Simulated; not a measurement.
# A Cs vacancy in perovskite CsCaF3, 39 atoms, charge −1, part 3 of 3

PAW. Earlier steps stand in the parts before.

### Step 4. Single point with r²SCAN

Input file in.yaml:

```yaml
crystal:
  lattice:
    - [8.988828, 0.000000, 0.000000]
    - [0.000000, 8.988828, 0.000000]
    - [0.000000, 0.000000, 8.988828]
  atoms:
    - { symbol: Cs, position: [0.999504, 0.000494, 0.000724] }
    - { symbol: Cs, position: [0.999220, 0.000640, 0.500636] }
    - { symbol: Cs, position: [0.999357, 0.500644, 0.000845] }
    - { symbol: Cs, position: [0.998936, 0.500281, 0.500485] }
    - { symbol: Cs, position: [0.499103, 0.000465, 0.000438] }
    - { symbol: Cs, position: [0.499561, 0.000486, 0.500866] }
    - { symbol: Cs, position: [0.499350, 0.500642, 0.000448] }
    - { symbol: Ca, position: [0.251342, 0.252386, 0.252722] }
    - { symbol: Ca, position: [0.251175, 0.252566, 0.748682] }
    - { symbol: Ca, position: [0.251408, 0.748376, 0.252772] }
    - { symbol: Ca, position: [0.251129, 0.748535, 0.748719] }
    - { symbol: Ca, position: [0.747388, 0.252576, 0.252525] }
    - { symbol: Ca, position: [0.747278, 0.252699, 0.748629] }
    - { symbol: Ca, position: [0.747507, 0.748606, 0.252537] }
    - { symbol: Ca, position: [0.747423, 0.748633, 0.748603] }
    - { symbol: F, position: [0.247811, 0.249046, 0.000749] }
    - { symbol: F, position: [0.240044, 0.241136, 0.500729] }
    - { symbol: F, position: [0.248690, 0.751841, 0.000745] }
    - { symbol: F, position: [0.239646, 0.759607, 0.500748] }
    - { symbol: F, position: [0.750815, 0.249741, 0.000584] }
    - { symbol: F, position: [0.758850, 0.241337, 0.500572] }
    - { symbol: F, position: [0.750054, 0.751678, 0.000587] }
    - { symbol: F, position: [0.759226, 0.760198, 0.500566] }
    - { symbol: F, position: [0.999353, 0.248877, 0.249769] }
    - { symbol: F, position: [0.999203, 0.249506, 0.751599] }
    - { symbol: F, position: [0.999485, 0.752123, 0.249043] }
    - { symbol: F, position: [0.999280, 0.751956, 0.752329] }
    - { symbol: F, position: [0.499352, 0.241579, 0.241223] }
    - { symbol: F, position: [0.499236, 0.241488, 0.760231] }
    - { symbol: F, position: [0.499436, 0.759539, 0.241525] }
    - { symbol: F, position: [0.499271, 0.759860, 0.759704] }
    - { symbol: F, position: [0.248641, 0.000405, 0.249839] }
    - { symbol: F, position: [0.248257, 0.000554, 0.751617] }
    - { symbol: F, position: [0.239432, 0.500384, 0.241411] }
    - { symbol: F, position: [0.239643, 0.500537, 0.760171] }
    - { symbol: F, position: [0.750045, 0.000600, 0.249366] }
    - { symbol: F, position: [0.750195, 0.000663, 0.751889] }
    - { symbol: F, position: [0.759153, 0.500657, 0.241335] }
    - { symbol: F, position: [0.758791, 0.500669, 0.759925] }
  symmetry: { detect: false }
kpoints:
  mp_grid: { grid: [1, 1, 1], shift: [0.25, 0.25, 0.25] }
hamiltonian:
  xc: r2scan
total_charge: -1
scf:
  occupations: { method: fermi_dirac, width: 0.01 }
output:
  forces: true
  eigenvalues: true
  populations: true
  charged_corrections: { epsilon: 8 }
  eigenstates: { kpoints: [[0.25, 0.25, 0.25]], e_range: [-6.0, 6.0], localisation: true }
```

Started as:

```sh
$ dft run in.yaml --threads 2 --pin off --max-ram 19000MiB --runs-dir r --events-out ev --progress --plain
```

Output:

```text
Pseudopotentials: kind: paw
Functional definition: r2SCAN
  parameter k0 = 0.174
  parameter k1 = 0.065
  parameter a1 = 4.9479
  exchange = r2scan_x(k0 = k0, k1 = k1, a1 = a1)
  correlation = r2scan_c
Crystal: 39 atoms, lattice volume = 726.289 Å³
Basis set: ecut = 500 eV, 18349 PW (Γ), exchange–correlation on 288×288×288 points (64 copies of the dense FFT grid, shifted against one another)
Bands: 195, of which v1, the nominal top of the filled ones, is band 156 counted from 1 (155 counted from 0)
Symmetry: 1 space group operations
k-points: 1
Non-local potential: Cs, projectors of the file, l = 0: 3, l = 1: 2, l = 2: 2, l = 3: 2
Non-local potential: Ca, projectors of the file, l = 0: 3, l = 1: 2, l = 2: 2
Non-local potential: F, projectors of the file, l = 0: 2, l = 1: 2, l = 2: 1
PAW form: soft (Blöchl's): semilocal exchange-correlation on the pseudo side does not see the compensation charge
PAW frozen core: Cs, regenerated for the run's functional (the file was generated under x = pbe(κ = 0.804, μ = 0.2195149727645171), c = pbe(β = 0.06672455060314922))
PAW frozen core: Ca, regenerated for the run's functional (the file was generated under x = pbe(κ = 0.804, μ = 0.2195149727645171), c = pbe(β = 0.06672455060314922))
PAW frozen core: F, regenerated for the run's functional (the file was generated under x = pbe(κ = 0.804, μ = 0.2195149727645171), c = pbe(β = 0.06672455060314922))
PAW one-centre angular grid: Cs, 302 points (default); XC on 160 Gauss nodes
PAW one-centre angular grid: Ca, 302 points (default); XC on 160 Gauss nodes
PAW one-centre angular grid: F, 302 points (default); XC on 160 Gauss nodes
Initial density: superposition of atomic densities (neutral atoms scaled as one to the charged cell's electrons: chi_scale 0, normalization atom), corrected by the library's trained network
Initial wavefunctions: pseudopotential atomic-orbital guess
Functional: x = r2scan, c = r2scan; τ floored in thin density (d = 2e-4 eV/Å³)
SCF iter   1: F=—  HF=-73879.185996 eV  |F-HF|=—  |Δ(HF+E_count)|=         —  Δρ=6.78e-3  dr2=3.25e-1  dr2_τ=6.69e-1  ethr=1.77e-3  ⟨swp⟩=10.0  Hψ=1026  notcnv=0  defer=1
preconditioner: auto → Resta (q_TF=auto, 2.370 Å⁻¹)  ε∞=2.7  [insulator: Δε(μ)=8.715 eV  Ē_g=17.985 eV  σ=0.010 eV  W_gap=1.00  n_scr=170 (ndim 8)  ℏωp=23.7 eV  f_vac=0.081  D(μ)=0.00/eV (n_scr^D=0)  ε∞_Penn≈2.7]
SCF iter   2: F=—  HF=-73880.163645 eV  |F-HF|=—  |Δ(HF+E_count)|=   9.78e-1  Δρ=3.48e-3  dr2=8.27e-2  dr2_τ=4.59e-3  ethr=1.04e-4  ⟨swp⟩=3.0  Hψ=389  notcnv=0  defer=35
SCF iter   3: F=—  HF=-73880.124041 eV  |F-HF|=—  |Δ(HF+E_count)|=   3.96e-2  Δρ=5.78e-4  dr2=1.67e-3  dr2_τ=4.31e-4  ethr=2.65e-5  ⟨swp⟩=4.0  Hψ=326  notcnv=0  defer=35
SCF iter   4: F=—  HF=-73880.125297 eV  |F-HF|=—  |Δ(HF+E_count)|=   1.26e-3  Δρ=4.24e-4  dr2=7.83e-4  dr2_τ=8.53e-5  ethr=5.35e-7  ⟨swp⟩=3.0  Hψ=314  notcnv=0  defer=35
SCF iter   5: F=—  HF=-73880.125159 eV  |F-HF|=—  |Δ(HF+E_count)|=   1.38e-4  Δρ=7.70e-5  dr2=5.54e-5  dr2_τ=3.90e-6  ethr=2.51e-7  ⟨swp⟩=2.0  Hψ=310  notcnv=0  defer=35
SCF iter   6: F=—  HF=-73880.125978 eV  |F-HF|=—  |Δ(HF+E_count)|=   8.19e-4  Δρ=1.85e-5  dr2=4.61e-6  dr2_τ=2.17e-7  ethr=1.77e-8  ⟨swp⟩=2.0  Hψ=314  notcnv=0  defer=35
SCF iter   7: F=—  HF=-73880.125987 eV  |F-HF|=—  |Δ(HF+E_count)|=   9.14e-6  Δρ=4.37e-6  dr2=3.82e-7  dr2_τ=1.33e-8  ethr=1.48e-9  ⟨swp⟩=2.0  Hψ=285  notcnv=0  defer=35
SCF iter   8: F=-73880.125989 eV  HF=-73880.125989 eV  |F-HF|=9.48e-8  |Δ(HF+E_count)|=   1.55e-6  Δρ=2.61e-6  dr2=3.92e-8  dr2_τ=3.61e-9  ethr=3.21e-11  ⟨swp⟩=13.0  Hψ=1182  notcnv=0
SCF 1 converged in 8 iterations: F = -73880.125989 eV  dr2 = 3.92e-8
NSCF: frozen V_eff on 1 k-points
SCF converged after 8 iterations
Free energy (F): -73880.125989 eV
Harris-Foulkes:  -73880.125989 eV  (|F-HF|=9.48e-8)
Internal energy: -73880.125989 eV  (E = F + TS)
E sigma→0 (E₀):  -73880.125989 eV
Fermi energy:    5.848304 eV
--- Per-component energies (eV) ---
  E_band       = -2381.397130
  E_kinetic    = 8260.500222
  E_local      = -24028.517814  (includes V_loc(G=0)·N_el)
  E_nonlocal   = 2456.407326
  E_hartree    = 9116.673252
  E_xc         = -4171.686649
  E_vxc        = -5361.104791  (∫ρ·V_xc dr)
  E_paw        = -47435.465276  (= ΣΔE_a)
  E_vpaw       = -2292.579413  (= ΣTr[D̂ρ^β])
  E_aug_tail   = 0.024542  (compensation charges beyond the density's cutoff)
  E_vtau       = 350.521986  (kinetic-family band-sum trace: ∫τ·v_τ [+ j·A + Jᵃ·Aᵃ] dr)
  E_ewald      = -18075.892029
  E_core_change = -2.169564  (= ΣΔE_core)
  E_smearing   = -0.000000  (= −TS)
  E_closure    = -0.000000  (closes the sum)
  E_deformation_potential = -13.752956  (in the stress; not in F)
  Σ components = -73880.125989   (vs F -73880.125989, Δ=0.00e0)
--- Forces (eV/Å), atoms counted from 1 ---
  atom   1  Cs    -0.00375970     0.00246906    -0.00070565
  atom   2  Cs     0.00541212    -0.00078915     0.00000720
  atom   3  Cs    -0.00047291    -0.00249380    -0.00506622
  atom   4  Cs     0.00771237     0.00454164     0.00354442
  atom   5  Cs     0.00431156     0.00092386     0.00697778
  atom   6  Cs    -0.00536644     0.00060199    -0.00502228
  atom   7  Cs    -0.00101658    -0.00075553     0.00389911
  atom   8  Ca     0.00003530    -0.00182362     0.00005179
  atom   9  Ca    -0.00190247    -0.00388353     0.00300831
  atom  10  Ca     0.00153459     0.00666283    -0.00108847
  atom  11  Ca     0.00766230     0.00292860    -0.00031747
  atom  12  Ca    -0.00239049    -0.00413910    -0.00233743
  atom  13  Ca     0.00352395    -0.00593392     0.00393678
  atom  14  Ca    -0.00477873     0.00811907    -0.00145216
  atom  15  Ca    -0.00691023     0.00454968     0.00378060
  atom  16  F      0.00426350     0.00465535    -0.00380595
  atom  17  F      0.01021320     0.01120222    -0.00102473
  atom  18  F     -0.00273730    -0.00418635    -0.00130906
  atom  19  F      0.01071340    -0.00968083    -0.00069835
  atom  20  F     -0.00470366    -0.00099968     0.00059787
  atom  21  F     -0.01555137     0.01007358     0.00195073
  atom  22  F      0.00261630    -0.00175030    -0.00081325
  atom  23  F     -0.01348939    -0.01403112     0.00222459
  atom  24  F     -0.00075302     0.00464321    -0.00135133
  atom  25  F      0.00247023    -0.00080035     0.00025976
  atom  26  F     -0.00412293    -0.00400198     0.00353621
  atom  27  F     -0.00044423    -0.00270731    -0.00425072
  atom  28  F      0.00147455     0.00869327     0.00811777
  atom  29  F      0.00070338     0.01044686    -0.01213715
  atom  30  F      0.00068356    -0.01043675     0.01080103
  atom  31  F      0.00192117    -0.01117421    -0.01047051
  atom  32  F     -0.00080265    -0.00029187    -0.00043606
  atom  33  F     -0.00026247    -0.00023271     0.00064878
  atom  34  F      0.01408148     0.00122732     0.00832099
  atom  35  F      0.01297649     0.00085418    -0.01031583
  atom  36  F      0.00236869     0.00021150     0.00149322
  atom  37  F      0.00103095     0.00027808    -0.00275451
  atom  38  F     -0.01307698    -0.00495809     0.01155089
  atom  39  F     -0.01154073     0.00056736    -0.01093103
  max |Σ_I F_I| component: 1.63e-3 eV/Å
--- Charged-cell corrections in eV (Makov–Payne, q = -1.000 e, ε = 8.000) ---
  F (periodic)     = -73880.125989  (uncorrected; the corrections below are reported, never added to it)
  E_corr1          = +0.284075  (monopole, q²α_M/2εL)
  F Makov-Payne    = -73879.841914  (F + E_corr1; no measured alignment; for a localised charge, not one spread in a band: unchecked)
--- Band table (eV) ---
  k-point 0: bands = ["-35.2235", "-35.2202", "-35.2201", "-35.2194", "-35.2168", "-35.2163", "-35.2155", "-35.2123", "-18.9631", "-18.9621", "-18.9500", "-18.9497", "-18.9394", "-18.9306", "-18.9113", "-18.9103", "-18.9085", "-18.8940", "-18.8935", "-18.8837", "-18.7581", "-18.6953", "-18.6948", "-18.6830", "-18.6533", "-18.6531", "-18.6376", "-18.6187", "-18.6146", "-18.6142", "-18.6094", "-18.6088", "-16.1390", "-16.1372", "-16.1246", "-16.0061", "-15.8857", "-15.8849", "-15.8713", "-15.3880", "-15.3858", "-15.3855", "-15.3792", "-15.3791", "-15.3732", "-15.3723", "-15.3656", "-15.3653", "-15.3590", "-15.3588", "-15.3571", "-14.9689", "-14.9514", "-14.9511", "-14.9485", "-14.9316", "-14.9314", "-14.9281", "-14.9152", "-14.9146", "-14.9136", "-14.9116", "-14.9112", "-3.0025", "-3.0020", "-2.9106", "-2.8882", "-2.8713", "-2.8708", "-2.8128", "-2.8117", "-2.7747", "-2.7263", "-2.7258", "-2.6757", "-2.6059", "-2.6058", "-2.5875", "-2.5037", "-2.4942", "-2.4931", "-2.4811", "-2.4808", "-2.4101", "0.1067", "0.2034", "0.2039", "0.2041", "0.3429", "0.3473", "0.3479", "0.4946", "0.4982", "0.4985", "0.5068", "0.5076", "0.5369", "0.5377", "0.5848", "0.7348", "0.7351", "0.7475", "0.8062", "0.8396", "0.8604", "0.8625", "0.8628", "0.8884", "0.8888", "0.9094", "0.9215", "0.9221", "0.9599", "0.9603", "1.0094", "1.0127", "1.0132", "1.0461", "1.0472", "1.0990", "1.0993", "1.1252", "1.1259", "1.1310", "1.1321", "1.1334", "1.2056", "1.2061", "1.2206", "1.2210", "1.2764", "1.2806", "1.2927", "1.3168", "1.3506", "1.3510", "1.3615", "1.3618", "1.3995", "1.4007", "1.4114", "1.4119", "1.4551", "1.4560", "1.4564", "1.4860", "1.4866", "1.4874", "1.5629", "1.5642", "1.5760", "1.5766", "1.5941", "1.6145", "1.6160", "1.6165", "10.0694", "10.9530", "11.1227", "11.1236", "11.2577", "11.2595", "11.3498", "11.3512", "11.4017", "11.4408", "11.4425", "11.5031", "11.5080", "11.5568", "11.5609", "11.5627", "11.6527", "11.6539", "11.6893", "11.6940", "11.7639", "11.7655", "11.7989", "11.7999", "11.8015", "11.8385", "11.8389", "11.8653", "11.9215", "11.9439", "11.9451", "12.0633", "12.0655", "12.1470", "12.1683", "12.1686", "12.3300", "12.5004", "12.5017"]
--- Löwdin populations: 39 sites ---
  site symbol       q [e]
     0     Cs      8.1084
     1     Cs      8.1093
     2     Cs      8.1093
     3     Cs      8.0937
     4     Cs      8.1093
     5     Cs      8.0937
     6     Cs      8.0937
     7     Ca      8.2391
     8     Ca      8.2374
     9     Ca      8.2374
    10     Ca      8.2374
    11     Ca      8.2374
    12     Ca      8.2374
    13     Ca      8.2374
    14     Ca      8.2391
    15      F      7.7952
    16      F      7.7973
    17      F      7.7953
    18      F      7.7963
    19      F      7.7953
    20      F      7.7964
    21      F      7.7952
    22      F      7.7973
    23      F      7.7952
    24      F      7.7953
    25      F      7.7953
    26      F      7.7952
    27      F      7.7973
    28      F      7.7964
    29      F      7.7964
    30      F      7.7973
    31      F      7.7952
    32      F      7.7953
    33      F      7.7973
    34      F      7.7964
    35      F      7.7953
    36      F      7.7952
    37      F      7.7964
    38      F      7.7973
  spilling = 0.007292 (of n_electrons = 312.000000)
```

It took 53 s on 2 threads of AMD EPYC 7R13, shared host; peak memory 2.5 GiB.

Top filled level 1.617 eV, lowest empty level 10.069 eV: 8.45 eV apart at the single k point (¼, ¼, ¼).

Frontier states and how far they spread:

| level (eV) | spin | filling | atoms sharing it | main element | its share | largest atom |
| --- | --- | --- | --- | --- | --- | --- |
| -0.05 | both | 2.00 | 15.6 | F | 0.96 | – |
| -0.04 | both | 2.00 | 15.7 | F | 0.97 | – |
| -0.04 | both | 2.00 | 15.6 | F | 0.97 | – |
| -0.02 | both | 2.00 | 21.9 | F | 0.99 | – |
| 0.00 | both | 2.00 | 24.0 | F | 0.97 | – |
| 0.00 | both | 2.00 | 22.6 | F | 0.97 | – |
| 0.00 | both | 2.00 | 22.7 | F | 0.97 | – |
| 8.45 | both | 0.00 | 22.6 | F | 0.80 | – |

The largest force by r²SCAN is only 0.02 eV/Å (on F23), so the positions lie close to this level's own in this cell.

### Step 5. Outcome

The summary covers parts 1 to 3.

```
             level                  time  top filled to lowest empty (eV)
PBEsol, relaxation           5.8 s (GPU)                             7.64
             HSE06            17 s (GPU)                             9.69
            r²SCAN  53 s (2 CPU threads)                             8.45
```

```
     quantity                             value
   relaxation  4 recorded steps, 0.48 eV gained
largest shift                      0.15 Å (F17)
```

**In words.** Relaxation gains 0.48 eV, with shifts up to 0.15 Å (F17). At the same k points, PBEsol gives a spacing 2.04 eV smaller and r²SCAN gives a spacing 1.23 eV smaller than the 9.69 eV of HSE06. In a defect cell this spacing can involve defect levels, so it need not be the gap.
